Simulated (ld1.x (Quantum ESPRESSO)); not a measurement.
# Pseudopotential generation for Rh: TM, PBE

Task: generate the file, and judge it by its errors in other configurations, its logarithmic derivatives, its ghosts and its cutoff.

Program: ld1.x (Quantum ESPRESSO) 7.5. Reference atom: PBE, scalar-relativistic, spherical and spin-unpolarised. All values are calculated.

## 1. Settings

The settings as typed:

- element: rhodium (Rh, Z = 45)
- type: norm-conserving Troullier–Martins (Kleinman–Bylander form)
- frozen core: [Ar] 3d10
- valence charge: 17
- reference configuration: 4s2 4p6 4d8 5s1 5p0
- partial waves: 4s (bound): rc 1.75 bohr; 4d (bound): rc 1.80 bohr; 4p (bound): rc 1.40 bohr
- occupied shells without a wave: 5s
- local potential: the p channel
- core correction: a·sin(br)/r model core inside 1.15 bohr

The nodes and maxima of the atom's own shells, from an earlier all-electron run, set the scale for the radii.

All-electron outer shells of the reference configuration (PBE, scalar-relativistic, ld1.x):

| shell | level (eV) | outermost node (bohr) | outermost maximum (bohr) |
| --- | --- | --- | --- |
| 3p | -482.86 | 0.15 | 0.34 |
| 3d | -300.61 | – | 0.29 |
| 4s | -82.49 | 0.47 | 0.88 |
| 4p | -50.42 | 0.47 | 0.94 |
| 4d | -5.94 | 0.46 | 1.14 |
| 5s | -4.30 | 1.19 | 2.63 |
| 5p | -0.85 | 1.35 | 3.93 |

## 2. The generation run

The input, Rh.in:

```
 &input
   title='Rh', zed=45., rel=1, dft='PBE', iswitch=3,
   config='[Kr] 4d8 5s1 5p0',
   nld=3, rlderiv=1.95, eminld=-8.0, emaxld=5.0, deld=0.04
 /
 &inputp
   pseudotype=2, tm=.true., lloc=1,
   nlcc=.true., rcore=1.15,
   file_pseudopw='Rh.UPF', file_wfcaegen='ae.wfc', file_wfcncgen='nc.wfc', file_beta='beta', file_chi='chi'
 /
3
4S  1  0   2.00   0.00  1.75  1.75  0.0
4D  3  2   8.00   0.00  1.80  1.80  0.0
4P  2  1   6.00   0.00  1.40  1.40  0.0
 &test
   configts(1)='4s2 4p6 4d8 5s1 5p0'
 /
```

Command:

```sh
$ ld1.x < Rh.in > Rh.out
```

Output in Rh.out (without the banner and most projector matrices):

```text
     Program LD1 v.7.5
     --------------------------- All-electron run ----------------------------

     Rh
     scalar relativistic calculation

     atomic number is 45.00
     dft =PBE   lsd =0 sic =0 latt =0  beta=0.20 tr2=1.0E-14
     Exchange-correlation= PBE
                           (   1   4   3   4   0   0   0)
     mesh =1233 r(mesh) =  98.82371 a.u. xmin = -7.00 dx = 0.01250
     1 Ry =  13.60569312 eV, c = 137.03599908

     n l     nl                  e(Ry)          e(Ha)          e(eV)
     1 0     1S 1( 2.00)     -1693.3289      -846.6645    -23038.9134
     2 0     2S 1( 2.00)      -245.4905      -122.7453     -3340.0684
     2 1     2P 1( 6.00)      -220.0045      -110.0023     -2993.3141
     3 0     3S 1( 2.00)       -43.8678       -21.9339      -596.8524
     3 1     3P 1( 6.00)       -35.4892       -17.7446      -482.8551
     4 0     4S 1( 2.00)        -6.0632        -3.0316       -82.4943
     4 1     4P 1( 6.00)        -3.7058        -1.8529       -50.4205
     3 2     3D 1(10.00)       -22.0941       -11.0470      -300.6054
     4 2     4D 1( 8.00)        -0.4366        -0.2183        -5.9401
     5 0     5S 1( 1.00)        -0.3160        -0.1580        -4.3000
     5 1     5P 1( 0.00)        -0.0625        -0.0313        -0.8508

     final scf error:  2.7E-15 reached in  34 iterations

     Etot =   -9568.237170 Ry,   -4784.118585 Ha, -130182.498656 eV

     Ekin =    9909.476171 Ry,    4954.738085 Ha,  134825.291786 eV
     Encl =  -23095.705631 Ry,  -11547.852816 Ha, -314233.083280 eV
     Eh   =    3894.991096 Ry,    1947.495548 Ha,   52994.053563 eV
     Exc  =    -276.998804 Ry,    -138.499402 Ha,   -3768.760725 eV

     normalization and overlap integrals

     s(1S/1S) =  1.000000  <r> =   0.0326  <r2> =    0.0014  r(max) =   0.0211
     s(2S/2S) =  1.000000  <r> =   0.1419  <r2> =    0.0237  r(max) =   0.1201
     s(2P/2P) =  1.000000  <r> =   0.1237  <r2> =    0.0187  r(max) =   0.0959
     s(3S/3S) =  1.000000  <r> =   0.3906  <r2> =    0.1746  r(max) =   0.3520
     s(3P/3P) =  1.000000  <r> =   0.3905  <r2> =    0.1772  r(max) =   0.3433
     s(4S/4S) =  1.000000  <r> =   0.9803  <r2> =    1.0896  r(max) =   0.8766
     s(4P/4P) =  1.000000  <r> =   1.0819  <r2> =    1.3435  r(max) =   0.9449
     s(3D/3D) =  1.000000  <r> =   0.3704  <r2> =    0.1640  r(max) =   0.2918
     s(4D/4D) =  1.000000  <r> =   1.5921  <r2> =    3.1759  r(max) =   1.1398
     s(5S/5S) =  1.000000  <r> =   3.3065  <r2> =   12.7169  r(max) =   2.6336
     s(5P/5P) =  1.000000  <r> =   5.3143  <r2> =   34.1679  r(max) =   3.9288

     ------------------------ End of All-electron run ------------------------

     --------------------- Generating NC pseudopotential ---------------------

      Generating local pot.: lloc=1, matching radius rcloc =   1.4000

      Computing core charge for nlcc:

       r > 1.15 : true rho core
       r < 1.15 : rho core = a sin(br)/r    a=   0.34  b=   2.51

      Integrated core pseudo-charge :   1.14

      Wfc   4S  rcut= 1.765  Using Troullier-Martins method

      Wfc   4D  rcut= 1.810  Using Troullier-Martins method

     ------------------- End of pseudopotential generation -------------------

     [... the all-electron block is printed once more ...]


     Computing logarithmic derivative in   1.93887

       Warning: n=1, l=0 expected 0 nodes, found 1
       Setting wfc to zero for this iteration
       (This warning will only be printed once per wavefunction)

     Computing logarithmic derivative in   1.93887
     Computing the partial wave expansion
     R is outside the sphere for l=    0 j= 0.00
       no projector for channel:   1
     R is outside the sphere for l=    2 j= 0.00

     ---------------------- Testing the pseudopotential ----------------------

     Rh
     scalar relativistic calculation

     atomic number is 45.00   valence charge is 17.00
     dft =PBE   lsd =0 sic =0 latt =0  beta=0.20 tr2=1.0E-14
     mesh =1233 r(mesh) =  98.82371 xmin = -7.00 dx = 0.01250

     n l     nl             e AE (Ry)        e PS (Ry)    De AE-PS (Ry)
     1 0     4S   1( 2.00)       -6.06322       -6.06322       -0.00000
     2 1     4P   1( 6.00)       -3.70584       -3.70586        0.00002
     3 2     4D   1( 8.00)       -0.43659       -0.43659        0.00000
     2 0     5S   1( 1.00)       -0.31604       -0.38678        0.07074  !
     3 1     5P   1( 0.00)       -0.06254       -0.06459        0.00205

     eps = 3.9E-15  iter = 16

     Etot =   -9568.237170 Ry,   -4784.118585 Ha, -130182.498656 eV
     Etotps =  -223.201797 Ry,    -111.600898 Ha,   -3036.815151 eV

     Ekin =      76.816600 Ry,      38.408300 Ha,    1045.143091 eV
     Encl =    -467.486220 Ry,    -233.743110 Ha,   -6360.474047 eV
     Ehrt =     191.093811 Ry,      95.546905 Ha,    2599.963749 eV
     Ecxc =     -23.255773 Ry,     -11.627886 Ha,    -316.410906 eV
     (Ecc =      -0.350756 Ry,      -0.175378 Ha,      -4.772275 eV)
     Epseu=      -0.370216 Ry,      -0.185108 Ha,      -5.037039 eV

     ---------------------- End of pseudopotential test ----------------------
```

Wall time 2.8 s (1 thread, shared host). (Generation and the later configuration tests together.)

Partial waves on a coarse radial grid (AE all-electron, PS pseudo):

```csv
r (bohr),4s AE,4s PS
0.090,0.4186,0.1610
0.180,-0.1288,0.3184
0.270,-0.6261,0.4688
0.360,-0.5192,0.6087
0.450,-0.0849,0.7348
0.540,0.3956,0.8436
0.630,0.7808,0.9316
0.720,1.0305,0.9952
0.810,1.1539,1.0313
0.900,1.1784,1.0380
0.990,1.1346,1.0150
1.080,1.0492,0.9646
1.170,0.9426,0.8916
1.260,0.8290,0.8029
1.350,0.7173,0.7064
1.440,0.6130,0.6095
1.530,0.5188,0.5180
1.620,0.4356,0.4355
1.710,0.3635,0.3635
1.800,0.3018,0.3018
1.890,0.2495,0.2495
1.980,0.2055,0.2055
2.070,0.1688,0.1688
2.160,0.1383,0.1383
2.250,0.1131,0.1131
2.340,0.0923,0.0923
```

## 3. Configuration tests

The input, Rh.test.in:

```
 &input
   title='Rh', zed=45., rel=1, dft='PBE', iswitch=2,
   config='[Kr] 4d8 5s1 5p0'
 /
 &test
   file_pseudo='Rh.UPF', nconf=8,
   configts(1)='4s2 4p6 4d8 5s1 5p0',
   configts(2)='4s2 4p6 4d8 5s0 5p0',
   configts(3)='4s2 4p6 4d7 5s0 5p0',
   configts(4)='4s2 4p6 4d6 5s0 5p0',
   configts(5)='4s2 4p6 4d8 5s0 5p1',
   configts(6)='4s2 4p6 4d8.5 5s0.5 5p0',
   configts(7)='4s2 4p6 4d5 5s0 5p0',
   configts(8)='4s2 4p6 4d9 5s0 5p0'
 /
```

Command:

```sh
$ ld1.x < Rh.test.in > Rh.test.out
```

Rh.test.out, the pseudopotential blocks, each with the warnings that came before it:

```text
     Warning: n=1, l=0 expected 0 nodes, found 1
     ---------------------- Testing the pseudopotential ----------------------

     Rh
     scalar relativistic calculation

     atomic number is 45.00   valence charge is 17.00
     dft =PBE   lsd =0 sic =0 latt =0  beta=0.20 tr2=1.0E-14
     mesh =1233 r(mesh) =  98.82371 xmin = -7.00 dx = 0.01250

     n l     nl             e AE (Ry)        e PS (Ry)    De AE-PS (Ry)
     1 0     4S   1( 2.00)       -6.06322       -6.06322       -0.00000
     2 1     4P   1( 6.00)       -3.70584       -3.70586        0.00002
     3 2     4D   1( 8.00)       -0.43659       -0.43659        0.00000
     2 0     5S   1( 1.00)       -0.31604       -0.38678        0.07074  !
     3 1     5P   1( 0.00)       -0.06254       -0.06459        0.00205

     eps = 6.6E-16  iter = 16

     Etot =   -9568.237171 Ry,   -4784.118586 Ha, -130182.498677 eV
     Etotps =  -223.201796 Ry,    -111.600898 Ha,   -3036.815141 eV

     Ekin =      76.816602 Ry,      38.408301 Ha,    1045.143108 eV
     Encl =    -467.486221 Ry,    -233.743110 Ha,   -6360.474056 eV
     Ehrt =     191.093811 Ry,      95.546906 Ha,    2599.963755 eV
     Ecxc =     -23.255773 Ry,     -11.627886 Ha,    -316.410906 eV
     (Ecc =      -0.350756 Ry,      -0.175378 Ha,      -4.772275 eV)
     Epseu=      -0.370216 Ry,      -0.185108 Ha,      -5.037040 eV

     ---------------------- End of pseudopotential test ----------------------

     ---------------------- Testing the pseudopotential ----------------------

     Rh
     [...]
     n l     nl             e AE (Ry)        e PS (Ry)    De AE-PS (Ry)
     1 0     4S   1( 2.00)       -6.62848       -6.69235        0.06387  !
     2 1     4P   1( 6.00)       -4.27358       -4.33279        0.05921  !
     3 2     4D   1( 8.00)       -0.99835       -1.04872        0.05037  !
     2 0     5S   1( 0.00)       -0.79233       -0.92198        0.12965  !
     3 1     5P   1( 0.00)       -0.45522       -0.49334        0.03812  !

     eps = 4.3E-15  iter = 18

     Etot =   -9567.688836 Ry,   -4783.844418 Ha, -130175.038199 eV
     Etotps =  -222.553763 Ry,    -111.276881 Ha,   -3027.998201 eV
     dEtot_ae =       0.548335 Ry
     dEtot_ps =       0.648033 Ry,   Delta E=      -0.099698 Ry

     [...]
     ---------------------- End of pseudopotential test ----------------------

     ---------------------- Testing the pseudopotential ----------------------

     Rh
     [...]
     n l     nl             e AE (Ry)        e PS (Ry)    De AE-PS (Ry)
     1 0     4S   1( 2.00)       -7.60381       -7.67817        0.07436  !
     2 1     4P   1( 6.00)       -5.23634       -5.30613        0.06979  !
     3 2     4D   1( 7.00)       -1.89203       -1.95389        0.06186  !
     2 0     5S   1( 0.00)       -1.44603       -1.63357        0.18754  !
     3 1     5P   1( 0.00)       -1.01309       -1.06968        0.05658  !

     eps = 8.7E-15  iter = 19

     Etot =   -9566.254826 Ry,   -4783.127413 Ha, -130155.527503 eV
     Etotps =  -221.063134 Ry,    -110.531567 Ha,   -3007.717165 eV
     dEtot_ae =       1.982345 Ry
     dEtot_ps =       2.138662 Ry,   Delta E=      -0.156317 Ry

     [...]
     ---------------------- End of pseudopotential test ----------------------

     ---------------------- Testing the pseudopotential ----------------------

     Rh
     [...]
     n l     nl             e AE (Ry)        e PS (Ry)    De AE-PS (Ry)
     1 0     4S   1( 2.00)       -8.71237       -8.79281        0.08044  !
     2 1     4P   1( 6.00)       -6.32630       -6.40167        0.07538  !
     3 2     4D   1( 6.00)       -2.90402       -2.97285        0.06884  !
     2 0     5S   1( 0.00)       -2.18179       -2.43848        0.25669  !
     3 1     5P   1( 0.00)       -1.66334       -1.73786        0.07452  !

     eps = 2.0E-15  iter = 18

     Etot =   -9563.865762 Ry,   -4781.932881 Ha, -130123.022630 eV
     Etotps =  -218.608191 Ry,    -109.304095 Ha,   -2974.315954 eV
     dEtot_ae =       4.371409 Ry
     dEtot_ps =       4.593605 Ry,   Delta E=      -0.222197 Ry

     [...]
     ---------------------- End of pseudopotential test ----------------------

     ---------------------- Testing the pseudopotential ----------------------

     Rh
     [...]
     n l     nl             e AE (Ry)        e PS (Ry)    De AE-PS (Ry)
     1 0     4S   1( 2.00)       -6.19187       -6.23189        0.04001  !
     2 1     4P   1( 6.00)       -3.83568       -3.87166        0.03597  !
     3 2     4D   1( 8.00)       -0.56190       -0.58974        0.02784  !
     2 0     5S   1( 0.00)       -0.40213       -0.49671        0.09458  !
     3 1     5P   1( 1.00)       -0.12566       -0.13371        0.00805  !

     eps = 7.5E-15  iter = 20

     Etot =   -9567.972325 Ry,   -4783.986162 Ha, -130178.895262 eV
     Etotps =  -222.858753 Ry,    -111.429376 Ha,   -3032.147801 eV
     dEtot_ae =       0.264846 Ry
     dEtot_ps =       0.343043 Ry,   Delta E=      -0.078197 Ry

     [...]
     ---------------------- End of pseudopotential test ----------------------

     ---------------------- Testing the pseudopotential ----------------------

     Rh
     [...]
     n l     nl             e AE (Ry)        e PS (Ry)    De AE-PS (Ry)
     1 0     4S   1( 2.00)       -5.94422       -5.96895        0.02473  !
     2 1     4P   1( 6.00)       -3.59140       -3.61342        0.02202  !
     3 2     4D   1( 8.50)       -0.34607       -0.36334        0.01727  !
     2 0     5S   1( 0.50)       -0.28044       -0.35494        0.07450  !
     3 1     5P   1( 0.00)       -0.04637       -0.05392        0.00755  !

     eps = 2.0E-15  iter = 23

     Etot =   -9568.283528 Ry,   -4784.141764 Ha, -130183.129390 eV
     Etotps =  -223.216207 Ry,    -111.608103 Ha,   -3037.011210 eV
     dEtot_ae =      -0.046357 Ry
     dEtot_ps =      -0.014411 Ry,   Delta E=      -0.031946 Ry

     [...]
     ---------------------- End of pseudopotential test ----------------------

     ---------------------- Testing the pseudopotential ----------------------

     Rh
     [...]
     n l     nl             e AE (Ry)        e PS (Ry)    De AE-PS (Ry)
     1 0     4S   1( 2.00)       -9.92669      -10.01038        0.08369  !
     2 1     4P   1( 6.00)       -7.51698       -7.59403        0.07705  !
     3 2     4D   1( 5.00)       -4.01245       -4.08443        0.07197  !
     2 0     5S   1( 0.00)       -2.98604       -3.32683        0.34079  !
     3 1     5P   1( 0.00)       -2.38906       -2.48251        0.09345  !

     eps = 2.2E-15  iter = 15

     Etot =   -9560.415259 Ry,   -4780.207630 Ha, -130076.076148 eV
     Etotps =  -215.086596 Ry,    -107.543298 Ha,   -2926.402220 eV
     dEtot_ae =       7.821912 Ry
     dEtot_ps =       8.115200 Ry,   Delta E=      -0.293288 Ry

     [...]
     ---------------------- End of pseudopotential test ----------------------

     ---------------------- Testing the pseudopotential ----------------------

     Rh
     [...]
     n l     nl             e AE (Ry)        e PS (Ry)    De AE-PS (Ry)
     1 0     4S   1( 2.00)       -5.83660       -5.88166        0.04507  !
     2 1     4P   1( 6.00)       -3.48754       -3.52778        0.04024  !
     3 2     4D   1( 9.00)       -0.26411       -0.29590        0.03179  !
     2 0     5S   1( 0.00)       -0.24695       -0.32103        0.07408  !
     3 1     5P   1( 0.00)       -0.03033       -0.03943        0.00910  !

     eps = 8.5E-15  iter = 19

     Etot =   -9568.304006 Ry,   -4784.152003 Ha, -130183.408011 eV
     Etotps =  -223.210836 Ry,    -111.605418 Ha,   -3036.938138 eV
     dEtot_ae =      -0.066835 Ry
     dEtot_ps =      -0.009040 Ry,   Delta E=      -0.057795 Ry

     [...]
     ---------------------- End of pseudopotential test ----------------------
```

The tests as a table, with energies relative to 4s2 4p6 4d8 5s1 5p0. The frozen-core shift comes from a second all-electron run, not shown, with the core orbitals held at their reference shape; it is that run's ΔE less the relaxed one.

```csv
valence configuration,charge,ΔE all-electron (eV),error AE − PS (meV),frozen-core shift (meV)
4s2 4p6 4d8 5s0 5p0,+1,7.460,-1356,+1.8
4s2 4p6 4d7 5s0 5p0,+2,26.971,-2127,+0.2
4s2 4p6 4d6 5s0 5p0,+3,59.476,-3023,-0.6
4s2 4p6 4d8 5s0 5p1,0,3.603,-1064,+0.9
4s2 4p6 4d8.5 5s0.5 5p0,0,-0.631,-435,+1.6
4s2 4p6 4d5 5s0 5p0,+4,106.423,-3990,+2.6
4s2 4p6 4d9 5s0 5p0,0,-0.909,-786,+3.0
```

## 4. Logarithmic derivatives

Taken from the files of the generation run. The phase is arctan(r·u′/u) with u = r·R, unwrapped, with energies in Ry. A pole is an energy at which the radial function vanishes at the test radius. The pseudo phase is shifted by a multiple of π to meet the all-electron one at the reference energy. Levels narrower than the energy grid can be missing from the poles. The last column is the largest difference on the grid between −1 and +1 Ry.

| channel | radius (bohr) | reference (Ry) | poles AE | poles PS | window around the reference with phases within 0.05 rad (Ry) | largest difference near zero (rad) |
| --- | --- | --- | --- | --- | --- | --- |
| s | 1.94 | -6.06 | -5.83 | -5.83, 3.98 | below -1.4 | 0.944 |
| p | 1.94 | -3.71 | -3.26 | -3.26 | below 1.4 | 0.026 |
| d | 1.94 | -0.44 | 0.79 | 0.79 | below 4.8 | 0.001 |

Phases (rad) along the scan:

```csv
E (Ry),s AE,s PS,d AE,d PS
-8.00,1.330,1.329,1.384,1.384
-7.52,1.302,1.301,1.378,1.378
-7.04,1.248,1.246,1.371,1.371
-6.56,1.048,1.044,1.363,1.363
-6.08,-1.300,-1.300,1.354,1.354
-5.60,-1.649,-1.650,1.343,1.343
-5.12,-1.720,-1.722,1.331,1.331
-4.64,-1.757,-1.760,1.316,1.316
-4.16,-1.785,-1.790,1.298,1.298
-3.68,-1.810,-1.817,1.275,1.275
-3.20,-1.836,-1.846,1.245,1.245
-2.72,-1.865,-1.879,1.202,1.202
-2.24,-1.898,-1.920,1.137,1.136
-1.76,-1.939,-1.974,1.019,1.018
-1.28,-1.993,-2.051,0.748,0.747
-0.80,-2.066,-2.170,-0.071,-0.072
-0.32,-2.171,-2.378,-1.054,-1.054
0.16,-2.336,-2.779,-1.397,-1.397
0.64,-2.608,-3.434,-1.541,-1.542
1.12,-3.045,-3.991,-1.624,-1.625
1.60,-3.564,-4.289,-1.684,-1.686
2.08,-3.958,-4.451,-1.734,-1.738
2.56,-4.197,-4.551,-1.784,-1.788
3.04,-4.343,-4.619,-1.837,-1.844
3.52,-4.439,-4.671,-1.902,-1.913
4.00,-4.506,-4.714,-1.988,-2.006
4.48,-4.555,-4.752,-2.114,-2.147
4.96,-4.594,-4.789,-2.320,-2.386
```

## 5. Cutoff and ghost test in a Bessel basis

A separate test, outside the generator: the pseudo-atom's Hamiltonian at the reference potential is diagonalised in spherical Bessel functions j_l(qr) that vanish at 20 bohr, with q² up to the cutoff.

All-electron valence levels (Ry): 4s -6.0632, 5s -0.3160, 4d -0.4366, 4p -3.7058, 5p -0.0625. The lowest levels of each channel (Ry) by cutoff; the last column sums, over occupied levels, occupation times the distance from the level at 400 Ry. A positive value at high cutoff is not a bound level.

```csv
cutoff (Ry),s #1,s #2,d #1,p #1,p #2,f #1,Σ f·Δε (mRy)
8,-5.9167,-0.3104,0.0491,-2.3855,-0.0245,0.1092,12177.5
12,-6.0335,-0.3601,0.0146,-3.1330,-0.0423,0.1092,7133.1
18,-6.0391,-0.3818,-0.1537,-3.5847,-0.0577,0.1092,3043.7
30,-6.0586,-0.3863,-0.3618,-3.6893,-0.0641,0.1092,707.3
40,-6.0623,-0.3866,-0.4253,-3.6920,-0.0642,0.1092,175.8
50,-6.0625,-0.3866,-0.4356,-3.7001,-0.0643,0.1092,44.2
60,-6.0630,-0.3866,-0.4365,-3.7042,-0.0644,0.1092,11.7
70,-6.0632,-0.3867,-0.4365,-3.7053,-0.0645,0.1092,4.2
90,-6.0632,-0.3868,-0.4366,-3.7055,-0.0645,0.1092,2.8
110,-6.0632,-0.3868,-0.4366,-3.7058,-0.0645,0.1092,0.7
140,-6.0632,-0.3868,-0.4366,-3.7059,-0.0645,0.1092,0.1
400,-6.0632,-0.3868,-0.4366,-3.7059,-0.0645,0.1092,0.0
```

The sum stays within 10 mRy from 70 Ry and within 1 mRy from 110 Ry. The sum leaves out empty levels, which can need more. Ghost test: no level below the all-electron spectrum of its channel (s, d, p, f tested).

## 6. Results

| quantity | value |
| --- | --- |
| cutoffs for 10 and 1 mRy, occupied levels | 70 Ry and 110 Ry |
| bound ghosts | none found |
| largest miss of a reference level | 962 meV (5s) |
| largest test error (AE − PS) | -3990 meV, for 4s2 4p6 4d5 5s0 5p0 |
| largest phase difference near zero energy, channels read | 0.944 rad |

Already in the reference configuration the 5s level is off by 962 meV; it has no partial wave or projector of its own. By total energies transferability is poor: the largest error is 3990 meV on 106.4 eV, for 4s2 4p6 4d5 5s0 5p0. That test lies far up in energy; among those under 40 eV, nearer to bonding, the largest error is 2127 meV. Freezing the core alone would shift it much less, so the error comes from the pseudisation. The potential is of middling hardness: the looser tolerance needs 70 Ry. The slowest occupied level is 4p: taken alone it needs 70 Ry to come within 1 mRy, against 55 Ry for 4d. The Bessel-basis test finds no level below the valence levels. Near zero energy the largest phase difference among the channels read is 0.94 rad, in the s channel. These are tests on the free atom; a crystal test is still owed.
